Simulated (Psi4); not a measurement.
**C3H9Al (SMILES [CH3][Al]([CH3])[CH3]) at M06-L/def2-SVP**

Aim: the energy change on altering one bond length of C3H9Al at M06-L/def2-SVP, from 2 runs. 

The results are computed with Psi4 1.11.

2 further runs of the same task are left out: 2 that didn't finish.

### Step 1. The molecule

The species is C3H9Al (13 atoms), meant as a singlet with charge 0. As SMILES, `[CH3][Al]([CH3])[CH3]`. Geometry: relaxed at PBE0-D4/def2-TZVP.

Bond lengths: C1–Al2 1.959 Å, Al2–C3 1.959 Å, Al2–C4 1.959 Å, C1–H5 1.094 Å, C1–H6 1.097 Å, C1–H7 1.094 Å, C3–H8 1.094 Å, C3–H9 1.094 Å, C3–H10 1.097 Å, C4–H11 1.094 Å, C4–H12 1.097 Å, C4–H13 1.094 Å. Some angles: C1–Al2–C3 120.0°, C1–Al2–C4 119.9°, C3–Al2–C4 120.0°, Al2–C1–H5 112.7°, Al2–C1–H6 109.9°, Al2–C1–H7 112.7°, Al2–C3–H8 112.6°, Al2–C3–H9 112.7°, Al2–C3–H10 109.9°, Al2–C4–H11 112.7°.

### Step 2. Energy and gradient at M06-L/def2-SVP

The input, run.py:

```python
import psi4

psi4.set_memory('1600 MB')
psi4.set_num_threads(1)
psi4.set_output_file('run.log', False)

mol = psi4.geometry("""
0 1
C     -0.494100     1.704120    -0.827550
Al     0.040170    -0.003580    -0.030910
C      1.221370    -0.027200     1.531300
C     -0.686290    -1.680610    -0.735260
H      0.263360     2.483150    -0.703080
H     -1.405360     2.074820    -0.341540
H     -0.723910     1.618210    -1.893400
H      1.916950     0.816720     1.546080
H      1.802660    -0.950480     1.607140
H      0.626840     0.043510     2.450840
H     -0.909840    -1.626780    -1.804530
H     -1.631190    -1.919800    -0.231290
H     -0.020650    -2.532080    -0.567790
symmetry c1
""")

psi4.set_options({
    'basis': 'def2-SVP',
    'puream': True,
    'e_convergence': 1e-09,
    'd_convergence': 1e-08,
    'scf_type': 'pk',
    'dft_radial_points': 99,
    'dft_spherical_points': 590,
})

result, w = psi4.gradient("m06-l", return_wfn=True)
psi4.oeprop(w, "WIBERG_LOWDIN_INDICES", "MAYER_INDICES", "DIPOLE", title="M06-L")
print('gradient / Eh bohr^-1')
print(result.np.round(6))
print(f'energy = {w.energy():.10f} Eh')
```

Command:

```bash
$ python run.py
```

run.log:

```text
[...]
  Running in c1 symmetry.
[...]
  Nuclear repulsion =  151.162172692040230
[...]
  Multiplicity = 1
[...]
  Nalpha       = 20
  Nbeta        = 20
[...]
    Number of basis functions: 105
[...]
   @RKS iter   1:  -361.24049006369421   -2.08718e-01   1.11756e-02 ADIIS/DIIS
[...]
   @RKS iter  11:  -361.99279666610607   -5.05906e-12   2.21755e-09 DIIS
[...]
    Orbital Energies [Eh]
    ---------------------
    Doubly Occupied:
       1A    -55.715608     2A    -10.019838     3A    -10.019824
       4A    -10.019774     5A     -4.071139     6A     -2.585522
       7A     -2.575180     8A     -2.575179     9A     -0.632654
      10A     -0.619159    11A     -0.619138    12A     -0.353181
      13A     -0.352223    14A     -0.352205    15A     -0.343678
      16A     -0.343628    17A     -0.336711    18A     -0.331690
      19A     -0.235343    20A     -0.235339
[...]
  @RKS Final Energy:  -361.99279666610607
   => Energetics <=
    Nuclear Repulsion Energy =            151.1621726920402295
    One-Electron Energy =                -796.9337731060195438
    Two-Electron Energy =                 322.0943290096772671
    DFT Exchange-Correlation Energy =     -38.3155252618040763
    Empirical Dispersion Energy =           0.0000000000000000
    VV10 Nonlocal Energy =                  0.0000000000000000
    Total Energy =                       -361.9927966661060736
[...]
  -Total Gradient:
     Atom            X                  Y                   Z
    ------   -----------------  -----------------  -----------------
       1       -0.002203151740     0.006972551737    -0.003247423898
       2        0.000091908007    -0.000004855817    -0.000072604209
       3        0.004805766190    -0.000082875773     0.006397514416
       4       -0.002988346269    -0.006876794547    -0.002867008932
       5       -0.002477172185    -0.003906070573    -0.000188256167
       6        0.003202010369    -0.002074927810    -0.001145286753
       7        0.001320843726    -0.000570012369     0.004386290603
       8       -0.003132510324    -0.003239845959    -0.000993001952
       9       -0.002698599871     0.003554060717    -0.001232664634
      10        0.001295930043    -0.000219586914    -0.003760445369
      11        0.001386938234     0.000656568704     0.004360004130
      12        0.003412122502     0.001631242836    -0.001243225058
[...]
 Multipole Moments:
 ------------------------------------------------------------------------------------
     Multipole            Electronic (a.u.)      Nuclear  (a.u.)        Total (a.u.)
 ------------------------------------------------------------------------------------
 L = 1.  Multiply by 2.5417464519 to convert [e a0] to [Debye]
 Dipole X            :          0.2514984           -0.2690194           -0.0175210
 Dipole Y            :         -0.0225083            0.0240549            0.0015466
 Dipole Z            :         -0.1934716            0.2069712            0.0134997
 Magnitude           :                                                    0.0221725
[...]
```

Standard output:

```text
gradient / Eh bohr^-1
[[-2.203e-03  6.973e-03 -3.247e-03]
 [ 9.200e-05 -5.000e-06 -7.300e-05]
 [ 4.806e-03 -8.300e-05  6.398e-03]
 [-2.988e-03 -6.877e-03 -2.867e-03]
 [-2.477e-03 -3.906e-03 -1.880e-04]
 [ 3.202e-03 -2.075e-03 -1.145e-03]
 [ 1.321e-03 -5.700e-04  4.386e-03]
 [-3.133e-03 -3.240e-03 -9.930e-04]
 [-2.699e-03  3.554e-03 -1.233e-03]
 [ 1.296e-03 -2.200e-04 -3.760e-03]
 [ 1.387e-03  6.570e-04  4.360e-03]
 [ 3.412e-03  1.631e-03 -1.243e-03]
 [-2.037e-03  4.139e-03 -3.970e-04]]
energy = -361.9927966661 Eh
```

Wall time 2.5 min (1 thread of Intel Xeon Platinum 8259CL at 2.50GHz (Skylake/Cascade Lake), shared host); peak memory 0.71 GiB.

### Step 3. The distorted shape, same level

The input, c3h9al.xyz:

```xyz
13
C3H9Al
C     -0.018476     1.647552    -1.563181
Al     0.515794    -0.060148    -0.766541
C      1.696994    -0.083768     0.795669
C     -0.210666    -1.737178    -1.470891
H      0.738984     2.426582    -1.438711
H     -0.929736     2.018252    -1.077171
H     -0.248286     1.561642    -2.629031
H      2.392574     0.760152     0.810449
H      2.278284    -1.007048     0.871509
H      0.626840     0.043510     2.450840
H     -0.434216    -1.683348    -2.540161
H     -1.155566    -1.976368    -0.966921
H      0.454974    -2.588648    -1.303421
```

The input, c3h9al_ase.py:

```python
import numpy as np
from ase.calculators.psi4 import Psi4
from ase.io import read

a = read('c3h9al.xyz')
calc = Psi4(atoms=a, method='m06-l', basis='def2-SVP', memory='1600MB', num_threads=1, charge=0, multiplicity=1, label='psi4-calc')
calc.psi4.set_options({'puream': True, 'e_convergence': 1e-09, 'd_convergence': 1e-08, 'scf_type': 'pk', 'dft_radial_points': 99, 'dft_spherical_points': 590})
a.calc = calc

forces = a.get_forces()
print(f'energy: {a.get_potential_energy():.6f} eV')
print('forces / eV A^-1')
print(np.round(forces, 5))
```

Command:

```bash
$ python c3h9al_ase.py
```

psi4-calc.dat (excerpt; [...] marks lines left out):

```text
[...]
  Running in c1 symmetry.
[...]
  Nuclear repulsion =  148.857051007319768
[...]
  Multiplicity = 1
[...]
  Nalpha       = 20
  Nbeta        = 20
[...]
    Number of basis functions: 105
[...]
   @RKS iter   1:  -360.93884447238742   -9.71370e-02   1.17989e-02 ADIIS/DIIS
[...]
   @RKS iter  13:  -361.87009343006872   -1.98952e-12   4.77551e-09 DIIS
[...]
    Orbital Energies [Eh]
    ---------------------
    Doubly Occupied:
       1A    -55.723925     2A    -10.076583     3A    -10.024053
       4A    -10.023925     5A     -4.079190     6A     -2.593341
       7A     -2.583572     8A     -2.583113     9A     -0.633862
      10A     -0.622698    11A     -0.609031    12A     -0.366600
      13A     -0.355929    14A     -0.353470    15A     -0.346816
      16A     -0.343060    17A     -0.340316    18A     -0.274585
      19A     -0.240853    20A     -0.239840
[...]
  @RKS Final Energy:  -361.87009343006872
   => Energetics <=
    Nuclear Repulsion Energy =            148.8570510073197681
    One-Electron Energy =                -792.0347875030826117
    Two-Electron Energy =                 319.4458927012226468
    DFT Exchange-Correlation Energy =     -38.1382496355285383
    Empirical Dispersion Energy =           0.0000000000000000
    VV10 Nonlocal Energy =                  0.0000000000000000
    Total Energy =                       -361.8700934300687209
[...]
 Multipole Moments:
[...]
  -Total Gradient:
     Atom            X                  Y                   Z
    ------   -----------------  -----------------  -----------------
       1       -0.003816145345     0.006917342602    -0.003346377429
       2        0.011226516989    -0.000906782514    -0.004046042673
       3        0.031220306920    -0.002999492836    -0.027196745045
       4       -0.004581584708    -0.006578207518    -0.003030328172
       5       -0.002215036755    -0.004263758230     0.000008034978
       6        0.002864497486    -0.001542486868    -0.001607088605
       7        0.000944487117    -0.000332776852     0.004274696590
       8       -0.000235264407    -0.005780256061    -0.012417915854
       9        0.000447925469     0.004915911965    -0.012783442913
      10       -0.038100910569     0.004490347137     0.057773131774
      11        0.000986798822     0.000452628039     0.004247516050
      12        0.003008365588     0.001124391900    -0.001674658026
[...]
```

The script printed:

```text
energy: -9846.986803 eV
forces / eV A^-1
[[ 1.96230e-01 -3.55700e-01  1.72080e-01]
 [-5.77290e-01  4.66300e-02  2.08060e-01]
 [-1.60541e+00  1.54240e-01  1.39851e+00]
 [ 2.35590e-01  3.38270e-01  1.55830e-01]
 [ 1.13900e-01  2.19250e-01 -4.10000e-04]
 [-1.47300e-01  7.93200e-02  8.26400e-02]
 [-4.85700e-02  1.71100e-02 -2.19810e-01]
 [ 1.21000e-02  2.97230e-01  6.38550e-01]
 [-2.30300e-02 -2.52790e-01  6.57350e-01]
 [ 1.95923e+00 -2.30900e-01 -2.97081e+00]
 [-5.07400e-02 -2.32800e-02 -2.18420e-01]
 [-1.54700e-01 -5.78200e-02  8.61100e-02]
 [ 8.87100e-02 -2.31220e-01  1.08200e-02]]
```

Wall time 2.9 min (1 thread of Intel Xeon Platinum 8259CL at 2.50GHz (Skylake/Cascade Lake), shared host); peak memory 0.72 GiB.

### Step 4. Outcome

Level: M06-L/def2-SVP.

| quantity | value |
| --- | --- |
| first shape: total energy | -361.99280 Eh |
| first shape: dipole moment | 0.06 D |
| first shape: HOMO energy | -6.40 eV |
| first shape: LUMO energy | -0.61 eV |
| first shape: HOMO–LUMO gap | 5.79 eV |
| first shape: largest force on an atom | 0.413 eV/Å |
| distorted shape: total energy | -361.87009 Eh |
| distorted shape: dipole moment | 0.98 D |
| distorted shape: HOMO energy | -6.53 eV |
| distorted shape: LUMO energy | -2.64 eV |
| distorted shape: HOMO–LUMO gap | 3.89 eV |
| distorted shape: largest force on an atom | 3.566 eV/Å |
| energy change with the C3–H10 bond stretched from 1.097 to 1.975 Å | 3.339 eV |

**Reading.** One bond (distorted shape) is far stretched, which a spin-restricted single reference describes badly; a broken-symmetry solution may lie lower. With the C3–H10 bond stretched from 1.097 to 1.975 Å the energy rises by 3.34 eV (322 kJ/mol). The first shape isn't relaxed at this level, so the change isn't measured from a minimum. A restricted reference can't describe the breaking bond well at this length. The largest force (first shape) is 0.41 eV/Å: the shape isn't a stationary point for this species at this level.
